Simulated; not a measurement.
# CrTeAu4: a trial structure relaxed

The task: take a trial cell of CrTeAu4 to zero force and stress.

Computed with an electronic-structure code (DFT PBE, scalar-relativistic, plane waves, PAW, unless a step's input says otherwise).

## Step 1: Starting point

It takes space group P4/mmm (No. 123, tetragonal). Conventional cell: a = 4.356 Å, b = 4.356 Å, c = 6.288 Å, α = 90.00°, β = 90.00°, γ = 90.00°. Cr (site symmetry 4/mmm) has 8 Au at 2.75 Å in its first shell of neighbours. Around Te (site symmetry 4/mmm) lie 8 Au at 2.63 Å. Au (site symmetry 2mm) has 2 Te at 2.63 Å and 2 Cr at 2.75 Å and 5 Au at 2.95 to 3.08 Å in its first shell of neighbours.

Structure file:

```cif
data_structure
_symmetry_space_group_name_H-M 'P4/mmm'
_symmetry_Int_Tables_number 123
_cell_length_a 4.3564
_cell_length_b 4.3564
_cell_length_c 6.2883
_cell_angle_alpha 90.000
_cell_angle_beta 90.000
_cell_angle_gamma 90.000
_cell_volume 119.34
loop_
_atom_site_label
_atom_site_type_symbol
_atom_site_symmetry_multiplicity
_atom_site_Wyckoff_symbol
_atom_site_fract_x
_atom_site_fract_y
_atom_site_fract_z
_atom_site_occupancy
Cr1 Cr 1 c 0.50000 0.50000 0.00000 1
Te1 Te 1 b 0.00000 0.00000 0.50000 1
Au1 Au 4 i 0.50000 0.00000 0.26574 1
```

A structure generator made this guess: species swapped into a database cell of CaSnF4 (P4/mmm, No. 123), with Te on the Ca sites, Cr on the Sn sites and Au on the F sites. Its size is a rough estimate.

## Step 2: The guess as it stands, on a coarse mesh

The input, input.yaml:

```yaml
crystal:
  lattice:
    - [4.35635148, 0.0, 0.0]
    - [0.0, 4.35635148, 0.0]
    - [0.0, 0.0, 6.28828663]
  atoms:
    - { symbol: Cr, position: [0.5, 0.5, 0.0], spin: 3.0 }
    - { symbol: Te, position: [0.0, 0.0, 0.5] }
    - { symbol: Au, position: [0.5, 0.0, 0.26573801] }
    - { symbol: Au, position: [0.5, 0.0, 0.73426199] }
    - { symbol: Au, position: [0.0, 0.5, 0.73426199] }
    - { symbol: Au, position: [0.0, 0.5, 0.26573801] }
basis:
  ecutwfc: 420
kpoints:
  mp_grid: { grid: [4, 4, 4] }
hamiltonian:
  xc: pbe
scf:
  occupations: { method: gaussian, width: 0.1 }
  lower_state_search: "off"
output:
  forces: true
  stress: true
  eigenvalues: true
  populations: true
magnetization:
  spin_polarized: true
```

Run with:

```console
$ dft run input.yaml --threads 1 --pin off --max-ram 2560MiB --backend cpu --events-out ev --progress --plain --runs-dir out
```

What it wrote, cut to the lines that bear on the results:

```text
Warning: RAYON_NUM_THREADS=1 ignored (pool sized by the plan → 1); use --threads N
[...]
Pseudopotentials: kind: paw
Pseudopotential: Cr, paw, valence charge 14, recommended cutoff 420 eV (normal), Cr.paw
Pseudopotential: Te, paw, valence charge 16, recommended cutoff 420 eV (normal), Te.paw
Pseudopotential: Au, paw, valence charge 19, recommended cutoff 420 eV (normal), Au.paw
Functional definition: PBE
[...]
Crystal: 6 atoms, lattice volume = 119.338 Å³
Basis set: ecut = 420 eV, 2333 PW (Γ), exchange–correlation on 60×60×90 points (8 copies of the dense FFT grid, shifted against one another)
Bands: 66, of which v1, the nominal top of the filled ones, is band 53 counted from 1 (52 counted from 0)
[...]
  atom   3  Au     0.00000000     0.00000000    -2.14401668
  atom   4  Au     0.00000000     0.00000000     2.14401668
  atom   5  Au     0.00000000     0.00000000     2.14401668
  atom   6  Au     0.00000000     0.00000000    -2.14401668
[...]
--- Stress (GPa, compression-positive) ---
       15.426768       0.000000       0.000000
        0.000000      15.426768       0.000000
        0.000000       0.000000      15.963119
  P = ⅓ Tr σ = 15.6056 GPa (156.056 kbar)
--- Band table (eV; the first three rows and the last of 36) ---
[...]
--- Löwdin populations: 6 sites ---
  site symbol       q [e]    m [muB]
     0     Cr     13.8908     4.0896
     1     Te     16.0189    -0.0203
     2     Au     18.8038     0.0029
     3     Au     18.8038     0.0029
     4     Au     18.8038     0.0029
     5     Au     18.8038     0.0029
  spilling = 0.008256 (of n_electrons = 106.000000)
```

Wall time 8.9 s (1 thread of AMD EPYC 9R45 (Zen 5), shared host); peak memory 0.6 GiB.

By site:

```
atom  moment in the atom's sphere (μB)  Löwdin electrons
 Cr1                              3.59             13.89
 Te2                             -0.01             16.02
 Au3                              0.04             18.80
 Au4                              0.04             18.80
 Au5                              0.04             18.80
 Au6                              0.04             18.80
```

The Löwdin counts miss 0.87 of the 106 electrons, which the atomic orbitals do not span, so they are no charges.

From the probe: pressure 15.6 GPa, largest force 2.14 eV/Å, gap on this mesh none (metal). A guess like this is first relaxed loosely on the coarse mesh.

## Step 3: Coarse relaxation

Edit input.yaml of step 2 so:

```diff
@@ -28 +28,6 @@
   spin_polarized: true
+relax:
+  adjacent_minimum: "off"
+  f_tol: 0.04
+  max_steps: 70
+  cell: { stress_tol: 0.4 }
```

Run with:

```console
$ dft run input.yaml --threads 1 --pin off --max-ram 2560MiB --backend cpu --events-out ev --progress --plain --runs-dir out
```

What it wrote:

```text
Warning: RAYON_NUM_THREADS=1 ignored (pool sized by the plan → 1); use --threads N
Engine: dft, x86_64-unknown-linux-gnu
[... 5 set-up lines as earlier in the session ...]
  parameter kappa = 0.804
  parameter beta = 0.06672455060314922
  exchange = pbe_x(kappa = kappa, mu = beta*pi^2/3)
  correlation = pbe_c(beta = beta)
Crystal: 6 atoms, lattice volume = 119.338 Å³
Basis set: ecut = 420 eV, 2333 PW (Γ), exchange–correlation on 60×60×90 points (8 copies of the dense FFT grid, shifted against one another)
Bands: 66, of which v1, the nominal top of the filled ones, is band 53 counted from 1 (52 counted from 0)
Symmetry: 16 space group operations
Space group: P4/mmm (ITA 123), of the structure as read, at distance tolerance 4.9e-5 Å
Magnetic group: BNS 123.339 (UNI 999), of the structure as read, at distance tolerance 4.9e-5 Å
k-points: 18 of 64
Non-local potential: Cr, projectors of the file, l = 0: 3, l = 1: 2, l = 2: 3, l = 3: 1
Non-local potential: Te, projectors of the file, l = 0: 2, l = 1: 2, l = 2: 2, l = 3: 2
Non-local potential: Au, projectors of the file, l = 0: 3, l = 1: 2, l = 2: 2, l = 3: 1
PAW form: soft (Blöchl's): semilocal exchange-correlation on the pseudo side does not see the compensation charge
PAW one-centre angular grid: Cr, 590 points (default); XC on 64 Gauss nodes
PAW one-centre angular grid: Te, 590 points (default); XC on 64 Gauss nodes
PAW one-centre angular grid: Au, 590 points (default); XC on 64 Gauss nodes
Initial density: superposition of atomic densities (chi_scale 0.1, normalization cell, long waves kept (reshape's long-wave potential 0.08 eV rms))
Starting moments: Σ|m| = 3 μB on 1 of 6 sites
Initial wavefunctions: pseudopotential atomic-orbital guess
Functional: x = pbe(κ = 0.804, μ = 0.2195149727645171), c = pbe(β = 0.06672455060314922)
SCF iter   1: F=—  HF=-62960.779797 eV  |F-HF|=—  |Δ(HF+E_count)|=         —  Δρ=1.44e-1 (↑1.00e-1 ↓1.44e-1)  dr2=1.42e2  dr2_m=6.92e-1  M=1.610 μB ∫|m|=1.920 μB  β_m=0.30  ethr=3.10e-3  ⟨swp⟩=6.2  Hψ=8606  notcnv=0  defer=17
preconditioner: auto → Kerker (q_TF=auto, 2.675 Å⁻¹)  [metal: Δε(μ)=0.006 eV  Ē_g=8.346 eV  σ=0.100 eV  W_gap=0.03  n_scr=36 (ndim 8)  ℏωp=25.4 eV  f_vac=0.048  D(μ)=9.03/eV (n_scr^D=106)]
spin=Collinear: Kerker preconditioning applied to the charge; magnetization (m = ρ↑ − ρ↓) channel mixes plain (no charge-response kernel on spin).
SCF iter   2: F=—  HF=-62956.360828 eV  |F-HF|=—  |Δ(HF+E_count)|=    4.42e0  Δρ=1.32e-1 (↑1.32e-1 ↓5.52e-2)  dr2=4.37e1  dr2_m=1.73e0  M=1.558 μB ∫|m|=1.661 μB  β_m=0.30  ethr=3.10e-3  ⟨swp⟩=3.7  Hψ=5121  notcnv=0  defer=188
SCF iter   3: F=—  HF=-62952.666094 eV  |F-HF|=—  |Δ(HF+E_count)|=    3.69e0  Δρ=3.43e-2 (↑3.15e-2 ↓3.43e-2)  dr2=6.89e0  dr2_m=7.07e-1  M=3.669 μB ∫|m|=3.871 μB  β_m=0.30  ethr=3.10e-3  ⟨swp⟩=3.1  Hψ=4970  notcnv=0  defer=179
SCF iter   4: F=—  HF=-62951.849982 eV  |F-HF|=—  |Δ(HF+E_count)|=   8.16e-1  Δρ=3.92e-2 (↑3.92e-2 ↓1.97e-2)  dr2=2.72e0  dr2_m=8.66e-1  M=3.932 μB ∫|m|=4.102 μB  β_m=0.30  ethr=3.10e-3  ⟨swp⟩=2.1  Hψ=4185  notcnv=0  defer=200
SCF iter   5: F=—  HF=-62951.713345 eV  |F-HF|=—  |Δ(HF+E_count)|=   1.37e-1  Δρ=2.09e-2 (↑8.29e-3 ↓2.09e-2)  dr2=6.72e-1  dr2_m=1.47e-1  M=3.753 μB ∫|m|=3.874 μB  β_m=0.30  ethr=2.57e-3  ⟨swp⟩=2.4  Hψ=2684  notcnv=0  defer=201
SCF iter   6: F=—  HF=-62951.677866 eV  |F-HF|=—  |Δ(HF+E_count)|=   3.55e-2  Δρ=1.65e-2 (↑8.75e-3 ↓1.65e-2)  dr2=1.99e-1  dr2_m=1.60e-1  M=3.902 μB ∫|m|=4.007 μB  β_m=0.30  ethr=6.34e-4  ⟨swp⟩=2.3  Hψ=3023  notcnv=0  defer=189
SCF iter   7: F=—  HF=-62951.701658 eV  |F-HF|=—  |Δ(HF+E_count)|=   2.38e-2  Δρ=1.75e-2 (↑1.75e-2 ↓1.14e-2)  dr2=9.36e-2  dr2_m=2.23e-1  M=4.092 μB ∫|m|=4.198 μB  β_m=0.30  ethr=1.88e-4  ⟨swp⟩=2.0  Hψ=2767  notcnv=0  defer=189
SCF iter   8: F=—  HF=-62951.725274 eV  |F-HF|=—  |Δ(HF+E_count)|=   2.36e-2  Δρ=9.86e-3 (↑9.86e-3 ↓9.05e-3)  dr2=1.11e-2  dr2_m=9.69e-2  M=4.089 μB ∫|m|=4.196 μB  β_m=0.30  ethr=8.83e-5  ⟨swp⟩=2.0  Hψ=3402  notcnv=0  defer=189
Mixer restart at iter 8: flushing history
spin-set hold released at iteration 8 (the charge has settled, or the pull on large starting moments outlasts its swing): the magnetisation degrees of freedom join the quasi-Newton model from the next iteration; the mixer history was flushed
SCF iter   9: F=—  HF=-62951.738490 eV  |F-HF|=—  |Δ(HF+E_count)|=   1.32e-2  Δρ=7.69e-3 (↑7.69e-3 ↓6.73e-3)  dr2=8.09e-3  dr2_m=5.64e-2  M=4.110 μB ∫|m|=4.219 μB  β_m=0.65  ethr=1.05e-5  ⟨swp⟩=1.5  Hψ=2504  notcnv=0  defer=189
SCF iter  10: F=—  HF=-62951.757762 eV  |F-HF|=—  |Δ(HF+E_count)|=   1.93e-2  Δρ=3.12e-3 (↑3.12e-3 ↓6.00e-4)  dr2=1.37e-2  dr2_m=3.01e-3  M=4.128 μB ∫|m|=4.247 μB  β_m=0.49  ethr=7.63e-6  ⟨swp⟩=2.3  Hψ=4144  notcnv=0  defer=189
SCF iter  11: F=—  HF=-62951.756607 eV  |F-HF|=—  |Δ(HF+E_count)|=   1.15e-3  Δρ=4.62e-4 (↑4.62e-4 ↓3.50e-4)  dr2=9.92e-4  dr2_m=7.47e-5  M=4.145 μB ∫|m|=4.264 μB  β_m=0.75  ethr=7.63e-6  ⟨swp⟩=2.0  Hψ=3522  notcnv=0  defer=189
SCF iter  12: F=—  HF=-62951.756815 eV  |F-HF|=—  |Δ(HF+E_count)|=   2.08e-4  Δρ=2.39e-4 (↑2.39e-4 ↓1.85e-4)  dr2=5.08e-4  dr2_m=8.38e-6  M=4.145 μB ∫|m|=4.266 μB  β_m=0.87  ethr=9.35e-7  ⟨swp⟩=1.8  Hψ=2284  notcnv=0  defer=189
SCF iter  13: F=—  HF=-62951.756982 eV  |F-HF|=—  |Δ(HF+E_count)|=   1.68e-4  Δρ=1.51e-4 (↑1.51e-4 ↓7.48e-5)  dr2=1.21e-4  dr2_m=3.78e-6  M=4.149 μB ∫|m|=4.270 μB  β_m=0.94  ethr=4.79e-7  ⟨swp⟩=2.0  Hψ=3131  notcnv=0  defer=189
SCF iter  14: F=—  HF=-62951.757033 eV  |F-HF|=—  |Δ(HF+E_count)|=   5.05e-5  Δρ=8.02e-5 (↑8.02e-5 ↓2.85e-5)  dr2=2.12e-5  dr2_m=1.12e-6  M=4.148 μB ∫|m|=4.270 μB  β_m=0.91  ethr=1.14e-7  ⟨swp⟩=2.0  Hψ=3125  notcnv=0  defer=189
SCF iter  15: F=—  HF=-62951.757037 eV  |F-HF|=—  |Δ(HF+E_count)|=   4.01e-6  Δρ=8.20e-6 (↑8.20e-6 ↓6.32e-6)  dr2=2.89e-7  dr2_m=7.04e-9  M=4.147 μB ∫|m|=4.269 μB  β_m=0.95  ethr=2.00e-8  ⟨swp⟩=2.0  Hψ=2727  notcnv=0  defer=189
iter 16 did not close the SCF: its close was put off until two iterations running show no level that it waits for move by more than its bar (scf_convergence_deferred on its scf_iter line)
SCF iter  16: F=-62951.757037 eV  HF=-62951.757037 eV  |F-HF|=1.40e-8  |Δ(HF+E_count)|=   3.06e-8  Δρ=3.04e-6 (↑3.04e-6 ↓2.58e-6)  dr2=3.55e-8  dr2_m=1.26e-9  M=4.147 μB ∫|m|=4.269 μB  β_m=0.92  ethr=9.43e-11  ⟨swp⟩=11.9  Hψ=10524  notcnv=0
iter 17 did not close the SCF: its close was put off until two iterations running show no level that it waits for move by more than its bar (scf_convergence_deferred on its scf_iter line)
SCF iter  17: F=-62951.757037 eV  HF=-62951.757037 eV  |F-HF|=1.38e-8  |Δ(HF+E_count)|=   6.77e-9  Δρ=2.76e-6 (↑2.76e-6 ↓5.13e-7)  dr2=1.72e-8  dr2_m=1.77e-9  M=4.148 μB ∫|m|=4.269 μB  β_m=0.96  ethr=3.35e-11  ⟨swp⟩=2.0  Hψ=8060  notcnv=0
SCF iter  18: F=-62951.757037 eV  HF=-62951.757037 eV  |F-HF|=1.71e-9  |Δ(HF+E_count)|=  1.46e-10  Δρ=9.03e-7 (↑9.03e-7 ↓2.43e-7)  dr2=2.00e-9  dr2_m=1.78e-10  M=4.148 μB ∫|m|=4.269 μB  ethr=1.63e-11  ⟨swp⟩=1.9  Hψ=5303  notcnv=0
SCF 1 converged in 18 iterations: F = -62951.757037 eV  dr2 = 2.00e-9
relax step   1: F+E_penalty+E_count = -62951.75703694 eV  Δ(F+E_penalty+E_count) = +0.000e0 eV  max|allowed force component| = 2.144e0 eV/Å  Δτ_max = 0.0000 Å  P = +15.606 GPa  Ω = 119.338 Å³  (18 SCF iters, dr2 threshold 1.00e-7 eV, accepted)
[... 20 lines left out ...]
relax step   2: F+E_penalty+E_count = -62953.26421760 eV  Δ(F+E_penalty+E_count) = -1.507e0 eV  max|allowed force component| = 5.478e-1 eV/Å  Δτ_max = 0.1950 Å  P = -0.952 GPa  Ω = 135.220 Å³  energy of the carried Pulay correction = -4.784e-3 eV  (12 SCF iters, dr2 threshold 6.00e-7 eV, accepted)
[... 18 lines left out ...]
relax step   3: F+E_penalty+E_count = -62953.38883637 eV  Δ(F+E_penalty+E_count) = -1.246e-1 eV  max|allowed force component| = 1.680e-1 eV/Å  Δτ_max = 0.1170 Å  P = +2.151 GPa  Ω = 131.181 Å³  energy of the carried Pulay correction = -3.625e-3 eV  (10 SCF iters, dr2 threshold 6.00e-7 eV, accepted)
[... 14 lines left out ...]
relax step   4: F+E_penalty+E_count = -62953.43036357 eV  Δ(F+E_penalty+E_count) = -4.153e-2 eV  max|allowed force component| = 4.522e-2 eV/Å  Δτ_max = 0.0171 Å  P = +0.420 GPa  Ω = 133.137 Å³  energy of the carried Pulay correction = -4.191e-3 eV  (8 SCF iters, dr2 threshold 6.00e-7 eV, accepted)
[... 13 lines left out ...]
relax step   5: F+E_penalty+E_count = -62953.45391382 eV  Δ(F+E_penalty+E_count) = -2.355e-2 eV  max|allowed force component| = 1.523e-2 eV/Å  Δτ_max = 0.0154 Å  P = -0.271 GPa  Ω = 133.828 Å³  energy of the carried Pulay correction = -4.389e-3 eV  (7 SCF iters, dr2 threshold 6.00e-7 eV, accepted)
[... 15 lines left out ...]
relax step   6: F+E_penalty+E_count = -62953.46336763 eV  Δ(F+E_penalty+E_count) = -9.454e-3 eV  max|allowed force component| = 1.623e-2 eV/Å  Δτ_max = 0.0000 Å  P = -0.161 GPa  Ω = 133.828 Å³  stress off target by 3.07e-1 GPa  SCF on the basis re-selected at this cell (its energy is not comparable with the rows above)  (9 SCF iters)
basis re-selected at this cell: Δ(F+E_penalty+E_count) = -9.454e-3 eV, ΔP = +0.109 GPa vs the last step (what re-selecting the basis moved, of the pressure what is left beyond the Pulay correction that the steps carried, after the strain that the cell walked since its last selection, with what the two solves' SCF thresholds leave and, on support functions, any second-order correction that the steps lacked; it is no measure of the basis error at this ecutwfc). The dense FFT grid was sized anew with the basis: this SCF ran on 30×30×48 points, the steps before it on 30×30×45, so part of this shift can come from that change (see relax.cell in the input reference). This SCF's stress stands 3.07e-1 GPa from its target on what of the cell is left free (relax.cell.stress_tol is 4.00e-1 GPa) and its largest allowed force component is 1.62e-2 eV/Å (relax.f_tol is 4.00e-2 eV/Å): within both
SCF converged after 9 iterations
Magnetization: 3.7692 μB (54.8846 up, 51.1154 down)
Absolute magnetization: 4.0658 μB (∫|ρ↑−ρ↓|, with the PAW one-centre terms)
Spin contamination: 0.2843 ħ² per cell (⟨S²⟩ above its minimum at these occupations)
Per-site moments (μB) at R_I (Å): [(3.299011233032225, 1.0973462956486144), (-0.06084592261248919, 1.2160435812101356), (0.04270916224780821, 1.0973462956486144), (0.04270916224780817, 1.0973462956486144), (0.04270916224780829, 1.0973462956486144), (0.042709162247807866, 1.0973462956486144)]
Free energy (F): -62953.463368 eV
Harris-Foulkes:  -62953.463368 eV  (|F-HF|=8.29e-10)
Internal energy: -62953.446952 eV  (E = F + TS)
E sigma→0 (E₀):  -62953.455160 eV
Entropy (-TS):   -0.016415 eV (-2.736 meV/atom)
Fermi energy:    13.694998 eV
--- Per-component energies (eV) ---
  E_band       = -1742.859161
  E_kinetic    = 2939.528823
  E_local      = -12292.940171  (includes V_loc(G=0)·N_el)
  E_nonlocal   = 67.424894
  E_hartree    = 5496.936333
  E_xc         = -1172.785529
  E_vxc        = -1378.525184  (∫ρ·V_xc dr)
  E_paw        = -44687.841126  (= ΣΔE_a)
  E_vpaw       = -2072.225284  (= ΣTr[D̂ρ^β])
  E_aug_tail   = 0.005870  (compensation charges beyond the density's cutoff)
  E_ewald      = -13303.776047
  E_smearing   = -0.016415  (= −TS)
  E_closure    = -0.000000  (closes the sum)
  Σ components = -62953.463368   (vs F -62953.463368, Δ=0.00e0)
--- Forces (eV/Å), atoms counted from 1 ---
  atom   1  Cr     0.00000000     0.00000000     0.00000000
  atom   2  Te     0.00000000     0.00000000     0.00000000
  atom   3  Au     0.00000000     0.00000000    -0.01623292
  atom   4  Au     0.00000000     0.00000000     0.01623292
  atom   5  Au     0.00000000     0.00000000     0.01623292
  atom   6  Au     0.00000000     0.00000000    -0.01623292
  max |Σ_I F_I| component: 2.78e-17 eV/Å
--- Stress (GPa, compression-positive) ---
       -0.306633       0.000000       0.000000
        0.000000      -0.306633       0.000000
        0.000000       0.000000       0.128870
  P = ⅓ Tr σ = -0.1615 GPa (-1.615 kbar)
--- Band table (eV; the first three rows and the last of 36) ---
  k-point 0 ↑: bands = ["-91.6100", "-91.6089", "-91.6076", "-91.6066", "-58.8259", "-43.1174", "-43.1174", "-43.1135", "-43.1135", "-43.0776", "-43.0701", "-43.0411", "-43.0336", "-42.9839", "-42.9839", "-42.9811", "-42.9811", "-30.2052", "-30.2018", "-30.2018", "-23.8911", "-23.8625", "-23.8625", "-23.7770", "-23.7740", "1.5139", "6.9677", "6.9902", "8.3252", "8.3621", "8.3796", "8.3796", "8.4893", "8.7041", "8.7534", "8.9835", "9.4798", "9.4798", "9.8170", "9.8170", "10.4306", "10.4306", "10.4826", "10.7715", "10.8641", "11.1698", "11.4968", "11.5343", "12.4712", "12.4712", "12.6383", "12.8469", "12.8469", "12.9383", "13.1014", "15.7298", "15.9909", "16.0974", "17.6637", "17.7575", "17.7575", "18.5609", "18.5609", "19.1060", "21.6952", "22.1408"]
[... 3 lines left out ...]
--- Relaxed structure (5 steps of the walk, 5 accepted, 1 SCFs on fresh bases) ---
  F+E_penalty+E_count = -62953.46336763 eV   max|allowed force component| = 1.623e-2 eV/Å   (the final SCF, on the basis selected at the relaxed cell)
  cell:  # Å, volume = 133.8279 Å³
    - [4.394268029843596, 0.0, 0.0]
    - [0.0, 4.394268029843596, 0.0]
    - [0.0, 0.0, 6.930641649243415]
  atoms:
    - { symbol: Cr, position: [0.5, 0.5, -1.0574857216039086e-18] }
    - { symbol: Te, position: [6.378170340341016e-34, 6.182450311846797e-35, 0.5] }
    - { symbol: Au, position: [0.5, 5.422596083575123e-35, 0.2164034390275313] }
    - { symbol: Au, position: [0.5, -3.41934402722253e-35, 0.7835965609724688] }
    - { symbol: Au, position: [-1.1236632224138686e-34, 0.5, 0.7835965609724688] }
    - { symbol: Au, position: [3.297306832984958e-34, 0.5, 0.2164034390275313] }
--- Löwdin populations: 6 sites ---
  site symbol       q [e]    m [muB]
     0     Cr     13.8566     3.7619
     1     Te     16.1965    -0.1057
     2     Au     18.8215     0.0111
     3     Au     18.8215     0.0111
     4     Au     18.8215     0.0111
     5     Au     18.8215     0.0111
  spilling = 0.006234 (of n_electrons = 106.000000)
```

Run time: 41 s. Hardware: 1 thread of AMD EPYC 9R45 (Zen 5), shared host; peak memory 0.65 GiB.

Step by step:

```
step  energy from step 1 (eV/cell)  largest force component (eV/Å)  pressure (GPa)  volume (Å³)
   1                        0.0000                          2.1441           15.61       119.34
   2                       -1.5072                          0.5478           -0.95       135.22
   3                       -1.6318                          0.1680            2.15       131.18
   4                       -1.6733                          0.0452            0.42       133.14
   5                       -1.6969                          0.0152           -0.27       133.83
   6                       -1.7063                          0.0162           -0.16       133.83
```

Step 1 is the start. Step 6 repeats the geometry before it on a plane-wave basis chosen anew for that cell, so its energy need not be comparable with the rows above.

|  | before | after | change |
| --- | --- | --- | --- |
| a (Å) | 4.356 | 4.394 | +0.9 % |
| b (Å) | 4.356 | 4.394 | +0.9 % |
| c (Å) | 6.288 | 6.931 | +10.2 % |
| volume (Å³/atom) | 19.89 | 22.30 | +12.1 % |
| shortest distance (Å) | 2.630 | 2.660 | +1.2 % |
| space group (0.01 Å) | P4/mmm | P4/mmm | same |

Forces and stress were held to the start's 16 operations: a distortion of lower symmetry was not tested.

Site by site:

```
atom  moment in the atom's sphere (μB)  Löwdin electrons
 Cr1                              3.30             13.86
 Te2                             -0.06             16.20
 Au3                              0.04             18.82
 Au4                              0.04             18.82
 Au5                              0.04             18.82
 Au6                              0.04             18.82
```

The Löwdin counts miss 0.66 of the 106 electrons, which the atomic orbitals do not span, so they are no charges.

[end of part 1 of 4]
